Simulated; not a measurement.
# LiAu6: a closer look at a trial structure, part 3 of 3

The task, for LiAu6: compute bands, density of states and charges, tighten the relaxation, compute its phonons and see how the gap depends on the functional.

DFT PBE, scalar-relativistic, plane waves, PAW.

## Step 6: Level of theory: r2SCAN

input.yaml reads:

```yaml
crystal:
  lattice:
    - [0.0, 4.0198631, 4.0198631]
    - [4.0198631, 0.0, 4.0198631]
    - [4.0198631, 4.0198631, 0.0]
  atoms:
    - { symbol: Li, position: [0.0, 0.0, 0.0] }
    - { symbol: Au, position: [0.5, 0.5, 0.0] }
    - { symbol: Au, position: [0.5, 0.0, 0.5] }
    - { symbol: Au, position: [0.0, 0.0, 0.5] }
    - { symbol: Au, position: [0.0, 0.5, 0.0] }
    - { symbol: Au, position: [0.0, 0.5, 0.5] }
    - { symbol: Au, position: [0.5, 0.0, 0.0] }
basis:
  ecutwfc: 500
kpoints:
  mp_grid: { grid: [8, 8, 8] }
  band_path:
    path:
      - [[0.0, 0.0, 0.0], [0.5, 0.0, 0.5], [0.625, 0.25, 0.625]]
      - [[0.375, 0.375, 0.75], [0.0, 0.0, 0.0], [0.5, 0.5, 0.5], [0.5, 0.25, 0.75], [0.5, 0.0, 0.5]]
    npoints: 14
hamiltonian:
  xc: r2scan
scf:
  occupations: { method: gaussian, width: 0.1 }
  n_extra_bands: 17
output:
  forces: true
  stress: true
  eigenvalues: true
  populations: true
  dos: { projected: true, de: 0.02, nscf_kmesh: { grid: [10, 10, 10] } }
  bader: true
```

Run with:

```
$ dft run input.yaml --threads 4 --pin off --max-ram 8192MiB --backend cpu --events-out ev --progress --plain --runs-dir out
```

The log of the run:

```text
Warning: RAYON_NUM_THREADS=4 ignored (pool sized by the plan → 4); use --threads N
scf.n_extra_bands = 17 over 59 filled bands (N_el = 117.0): the run solves 76 bands
Engine: dft, aarch64-unknown-linux-gnu
Pseudopotentials: kind: paw
Pseudopotential: Li, paw, valence charge 3, recommended cutoff 500 eV (meta_gga), Li.paw
Pseudopotential: Au, paw, valence charge 19, recommended cutoff 500 eV (meta_gga), Au.paw
Functional definition: r2SCAN
  parameter k0 = 0.174
  parameter k1 = 0.065
  parameter a1 = 4.9479
  exchange = r2scan_x(k0 = k0, k1 = k1, a1 = a1)
  correlation = r2scan_c
Crystal: 7 atoms, lattice volume = 129.916 Å³
Basis set: ecut = 500 eV, 3287 PW (Γ), exchange–correlation on 180×180×180 points (64 copies of the dense FFT grid, shifted against one another)
Bands: 76, of which v1, the nominal top of the filled ones, is band 59 counted from 1 (58 counted from 0)
Symmetry: 48 space group operations
Space group: Fm-3m (ITA 225), of the structure as read, at distance tolerance 5.1e-5 Å
k-points: 29 of 512
Non-local potential: Li, projectors of the file, l = 0: 3, l = 1: 2, l = 2: 1
Non-local potential: Au, projectors of the file, l = 0: 3, l = 1: 2, l = 2: 2, l = 3: 1
PAW form: soft (Blöchl's): semilocal exchange-correlation on the pseudo side does not see the compensation charge
PAW frozen core: Au, regenerated for the run's functional (the file was generated under x = pbe(κ = 0.804, μ = 0.2195149727645171), c = pbe(β = 0.06672455060314922))
PAW one-centre angular grid: Li, 302 points (default); XC on 327 of its mesh's 2665 points in the sphere
PAW one-centre angular grid: Au, 590 points (default); XC on 160 Gauss nodes
Initial density: superposition of atomic densities (neutral atoms: chi_scale 0, normalization atom), corrected by the library's trained network
Initial wavefunctions: pseudopotential atomic-orbital guess
Functional: x = r2scan, c = r2scan; τ floored in thin density (d = 2e-4 eV/Å³)
SCF iter   1: F=—  HF=-79187.418494 eV  |F-HF|=—  |Δ(HF+E_count)|=         —  Δρ=1.25e-2  dr2=2.26e-1  dr2_τ=3.54e-2  ethr=1.77e-3  ⟨swp⟩=5.8  Hψ=7858  notcnv=0  defer=119
preconditioner: auto → LDOS  [insulator: Δε(μ)=0.344 eV  Ē_g=12.134 eV  σ=0.100 eV  W_gap=0.57  n_scr=50 (ndim 8)  ℏωp=26.7 eV  f_vac=0.038  D(μ)=1.69/eV (n_scr^D=8)  ε∞_Penn≈5.8  β→1.0]
SCF iter   2: F=—  HF=-79187.499110 eV  |F-HF|=—  |Δ(HF+E_count)|=   8.06e-2  Δρ=1.54e-2  dr2=2.94e-1  dr2_τ=3.64e-2  ethr=1.93e-4  ⟨swp⟩=2.0  Hψ=4275  notcnv=0  defer=307
SCF iter   3: F=—  HF=-79187.412993 eV  |F-HF|=—  |Δ(HF+E_count)|=   8.61e-2  Δρ=2.76e-3  dr2=7.95e-3  dr2_τ=3.39e-4  ethr=1.93e-4  ⟨swp⟩=2.0  Hψ=3069  notcnv=0  defer=307
SCF iter   4: F=—  HF=-79187.412010 eV  |F-HF|=—  |Δ(HF+E_count)|=   9.84e-4  Δρ=2.49e-4  dr2=3.40e-5  dr2_τ=8.82e-6  ethr=6.79e-6  ⟨swp⟩=2.0  Hψ=3652  notcnv=0  defer=307
SCF iter   5: F=—  HF=-79187.412222 eV  |F-HF|=—  |Δ(HF+E_count)|=   2.12e-4  Δρ=4.23e-5  dr2=4.79e-6  dr2_τ=1.31e-7  ethr=2.91e-8  ⟨swp⟩=2.0  Hψ=2890  notcnv=0  defer=307
SCF iter   6: F=—  HF=-79187.412223 eV  |F-HF|=—  |Δ(HF+E_count)|=   6.40e-7  Δρ=1.23e-5  dr2=1.75e-7  dr2_τ=1.03e-8  ethr=4.09e-9  ⟨swp⟩=2.0  Hψ=2873  notcnv=0  defer=307
SCF iter   7: F=-79187.412223 eV  HF=-79187.412223 eV  |F-HF|=1.73e-9  |Δ(HF+E_count)|=   2.51e-8  Δρ=1.63e-6  dr2=2.85e-9  dr2_τ=1.73e-10  ethr=8.55e-11  ⟨swp⟩=11.1  Hψ=11306  notcnv=0
SCF 1 converged in 7 iterations: F = -79187.412223 eV  dr2 = 2.85e-9
NSCF: frozen V_eff on 86 k-points
NSCF: frozen V_eff on 47 k-points
SCF converged after 7 iterations
Free energy (F): -79187.412223 eV
Harris-Foulkes:  -79187.412223 eV  (|F-HF|=1.73e-9)
Internal energy: -79187.403192 eV  (E = F + TS)
E sigma→0 (E₀):  -79187.407708 eV
Entropy (-TS):   -0.009031 eV (-1.290 meV/atom)
Fermi energy:    15.557937 eV
--- Per-component energies (eV) ---
  E_band       = -1938.220050
  E_kinetic    = 3650.604293
  E_local      = -13204.935461  (includes V_loc(G=0)·N_el)
  E_nonlocal   = 417.425251
  E_hartree    = 5596.238488
  E_xc         = -1318.080238
  E_vxc        = -1856.023964  (∫ρ·V_xc dr)
  E_paw        = -58406.991176  (= ΣΔE_a)
  E_vpaw       = -2265.649912  (= ΣTr[D̂ρ^β])
  E_aug_tail   = 0.004452  (compensation charges beyond the density's cutoff)
  E_vtau       = 127.880935  (kinetic-family band-sum trace: ∫τ·v_τ [+ j·A + Jᵃ·Aᵃ] dr)
  E_ewald      = -15920.610859
  E_core_change = -1.057942  (= ΣΔE_core)
  E_smearing   = -0.009031  (= −TS)
  E_closure    = -0.000000  (closes the sum)
  Σ components = -79187.412223   (vs F -79187.412223, Δ=0.00e0)
--- Forces (eV/Å), atoms counted from 1 ---
  atom   1  Li    -0.00000000    -0.00000000    -0.00000000
  atom   2  Au     0.00000000    -0.00000000     0.00000000
  atom   3  Au     0.00000000    -0.00000000     0.00000000
  atom   4  Au     0.00000000    -0.00000000    -0.00000000
  atom   5  Au     0.00000000    -0.00000000     0.00000000
  atom   6  Au     0.00000000    -0.00000000    -0.00000000
  atom   7  Au     0.00000000    -0.00000000    -0.00000000
  max |Σ_I F_I| component: 3.69e-28 eV/Å
--- Stress (GPa, compression-positive) ---
       -3.223093       0.000000      -0.000000
        0.000000      -3.223093       0.000000
       -0.000000       0.000000      -3.223093
  P = ⅓ Tr σ = -3.2231 GPa (-32.231 kbar)
--- Band table (eV; the first three rows and the last of 29) ---
  k-point 0: bands = ["-91.8808", "-91.8695", "-91.8695", "-91.8695", "-91.8640", "-91.8640", "-42.9382", "-42.8568", "-42.8568", "-42.8568", "-42.7794", "-42.7794", "-42.7794", "-42.7113", "-42.7113", "-42.7113", "-42.6975", "-42.6975", "-42.6331", "-42.6331", "-42.6331", "-42.5955", "-42.5955", "-42.5955", "-31.8214", "6.6397", "8.8482", "8.8482", "8.8482", "8.8632", "9.3606", "9.3606", "9.3606", "9.6621", "9.7641", "9.7641", "10.8268", "10.8268", "10.8268", "11.9681", "11.9681", "11.9681", "12.2442", "12.2442", "12.2442", "12.6254", "12.6254", "13.0321", "13.0321", "13.8259", "13.8503", "13.8503", "13.8503", "14.1979", "14.1979", "14.1979", "15.1086", "15.9049", "15.9049", "15.9049", "18.2317", "18.2317", "18.2317", "18.6384", "18.6384", "18.6384", "21.7807", "21.7807", "24.0345", "26.1600", "26.9963", "26.9963", "26.9963", "27.9242", "27.9242", "27.9242"]
  k-point 1: bands = ["-91.8803", "-91.8700", "-91.8693", "-91.8693", "-91.8642", "-91.8642", "-42.9322", "-42.8574", "-42.8511", "-42.8511", "-42.7786", "-42.7761", "-42.7761", "-42.7138", "-42.7138", "-42.7099", "-42.7004", "-42.7004", "-42.6394", "-42.6338", "-42.6338", "-42.5983", "-42.5983", "-42.5969", "-31.8213", "6.7709", "8.8238", "8.9422", "8.9597", "8.9597", "9.3887", "9.4324", "9.4324", "9.7318", "9.8219", "9.8219", "10.8102", "10.8102", "10.9199", "11.7586", "11.9760", "11.9760", "12.1047", "12.2553", "12.2553", "12.5589", "12.5589", "12.9824", "12.9824", "13.5203", "13.5203", "13.7206", "13.8569", "13.9143", "13.9143", "14.1333", "14.4716", "15.8548", "16.1892", "16.1892", "17.9973", "17.9973", "18.0815", "18.8892", "18.8892", "19.7797", "22.3533", "22.3533", "24.1726", "26.2795", "26.8132", "26.9461", "26.9461", "27.5125", "27.5125", "28.2387"]
  k-point 2: bands = ["-91.8791", "-91.8712", "-91.8687", "-91.8687", "-91.8648", "-91.8648", "-42.9163", "-42.8597", "-42.8353", "-42.8353", "-42.7761", "-42.7675", "-42.7675", "-42.7228", "-42.7228", "-42.7075", "-42.7075", "-42.7064", "-42.6562", "-42.6357", "-42.6357", "-42.6053", "-42.6053", "-42.6004", "-31.8212", "7.1438", "8.7399", "9.1740", "9.2677", "9.2677", "9.4841", "9.6139", "9.6139", "9.9332", "10.0144", "10.0144", "10.7727", "10.7727", "11.1927", "11.2457", "11.7522", "11.9753", "11.9753", "12.2745", "12.2745", "12.3422", "12.3422", "12.8159", "12.8159", "12.9884", "12.9884", "13.0667", "13.2245", "13.2245", "13.3484", "13.8760", "14.0510", "16.2820", "16.6199", "16.6199", "17.6915", "17.6915", "17.9586", "19.5567", "19.5567", "21.5483", "23.5723", "23.5723", "24.5687", "25.8207", "25.8207", "26.1793", "26.9282", "27.9341", "27.9341", "29.1213"]
  k-point 28: bands = ["-91.8735", "-91.8735", "-91.8696", "-91.8696", "-91.8656", "-91.8656", "-42.8444", "-42.8444", "-42.8123", "-42.7994", "-42.7930", "-42.7609", "-42.7572", "-42.7572", "-42.7130", "-42.7130", "-42.7120", "-42.7104", "-42.6904", "-42.6408", "-42.6408", "-42.6397", "-42.6354", "-42.6023", "-31.8210", "8.8693", "8.8693", "9.7985", "9.8268", "9.9595", "10.0495", "10.0495", "10.0502", "10.5286", "10.5286", "10.6226", "10.7377", "10.7377", "10.9561", "11.1317", "11.2091", "11.2543", "11.2613", "11.4574", "11.4574", "11.6358", "11.7846", "12.1875", "12.1875", "12.3732", "12.3732", "12.5975", "12.5975", "13.0819", "13.0819", "13.3347", "13.3997", "13.7092", "13.7228", "17.7307", "17.7307", "19.5384", "19.9401", "22.9445", "23.5846", "23.8034", "23.8034", "24.4301", "24.8838", "24.8838", "25.1095", "27.5528", "28.1482", "28.1482", "28.6490", "28.6490"]
--- Löwdin populations: 7 sites ---
  site symbol       q [e]
     0     Li      2.7516
     1     Au     18.8984
     2     Au     18.8984
     3     Au     18.8984
     4     Au     18.8984
     5     Au     18.8984
     6     Au     18.8984
  spilling = 0.007333 (of n_electrons = 117.000000)
--- Bader charges: 7 sites ---
  site symbol  charge [e]  shift [e]
     0     Li      0.8821     0.0006
     1     Au     -0.1470     0.0001
     2     Au     -0.1470     0.0001
     3     Au     -0.1470     0.0001
     4     Au     -0.1470     0.0001
     5     Au     -0.1470     0.0001
     6     Au     -0.1470     0.0001
  estimated error of the sums over rays = 3.7e-5 e
```

Wall time 53 s (4 threads of Arm Neoverse N1, shared host); peak memory 1.2 GiB.

Per atom:

| atom | Löwdin electrons | Bader charge (e) | Bader volume (Å³) |
| --- | --- | --- | --- |
| Li1 | 2.75 | +0.88 | 3.3 |
| Au2 | 18.90 | -0.15 | 21.1 |
| Au3 | 18.90 | -0.15 | 21.1 |
| Au4 | 18.90 | -0.15 | 21.1 |
| Au5 | 18.90 | -0.15 | 21.1 |
| Au6 | 18.90 | -0.15 | 21.1 |
| Au7 | 18.90 | -0.15 | 21.1 |

The Löwdin counts miss 0.86 of the 117 electrons, which the atomic orbitals do not span, so they are no charges.

bands.tsv at the labelled points (eV, zero at the Fermi level; the bands nearest the Fermi level):

```tsv
point	band 55	band 56	band 57	band 58	band 59	band 60	band 61	band 62
Γ	-1.36	-1.36	-0.45	0.35	0.35	0.35	2.67	2.67
X	-2.84	-2.56	-2.44	-1.36	0.45	0.45	0.88	6.25
U	-2.61	-2.55	-2.51	-1.76	-0.46	0.56	3.20	4.11
K	-2.61	-2.55	-2.51	-1.76	-0.46	0.56	3.20	4.11
Γ	-1.36	-1.36	-0.45	0.35	0.35	0.35	2.67	2.67
L	-2.95	-1.63	-1.58	1.41	1.41	1.53	1.88	1.88
W	-2.48	-2.22	-2.16	-1.85	-1.83	2.17	2.17	3.98
X	-2.84	-2.56	-2.44	-1.36	0.45	0.45	0.88	6.25
```

Counts of states by energy window (eV from the Fermi level), total and by projection:

```
from  to  total  Au 6s  Au 5d
  -8  -7   1.69   1.08   0.52
  -7  -6   5.12   1.06   3.97
  -6  -5  14.55   1.16  13.11
  -5  -4  13.84   0.67  12.96
  -4  -3  16.01   0.55  15.31
  -3  -2   9.82   0.66   8.99
  -2  -1   3.82   0.47   3.13
  -1   0   1.68   0.75   0.45
   0   1   1.84   0.83   0.42
   1   2   1.69   0.72   0.28
   2   3   2.11   0.79   0.21
   3   4   2.13   0.65   0.15
   4   5   1.89   0.43   0.10
   5   6   2.02   0.34   0.07
```

Below -8 eV lie 50 or so more states.

## Step 7: Comparison of the levels of theory

```csv
level,gap (eV),pressure (GPa),CPU time,against the first
PBE,0.00,0.0,2.1 min,× 1
r2SCAN,0.00,-3.2,3.5 min,× 1.7
```

All at the geometry relaxed with the first.

## Step 8: Results

What follows sums up all 3 parts.

```
                          quantity                   value
                               gap            none (metal)
         states at the Fermi level    1.62 per eV per cell
                     Bader charges    Li +0.87, Au -0.14 e
   highest frequency on the q mesh                310 cm⁻¹
                 zero-point energy           22.1 meV/atom
                S and C_V at 300 K  5.32 and 2.89 k_B/atom
                      gap (r2SCAN)            none (metal)
states at the Fermi level (r2SCAN)    1.49 per eV per cell
            Bader charges (r2SCAN)    Li +0.88, Au -0.15 e
```

**Reading.** Bands cross the Fermi level: a metal at this level of theory. Charge transfer between the atoms is strong (Bader charges up to 0.9 e). No mode on the 2×2×2 mesh is imaginary. At 300 K the heat capacity has reached 96 % of the Dulong–Petit value, so most modes are already excited. All levels find a metal. At this fixed cell r2SCAN gives -3.2 GPa, so it would relax to a smaller volume. Spin-orbit coupling is left out, which matters for the bands of Au. For a metal these values are sensitive to the k mesh.
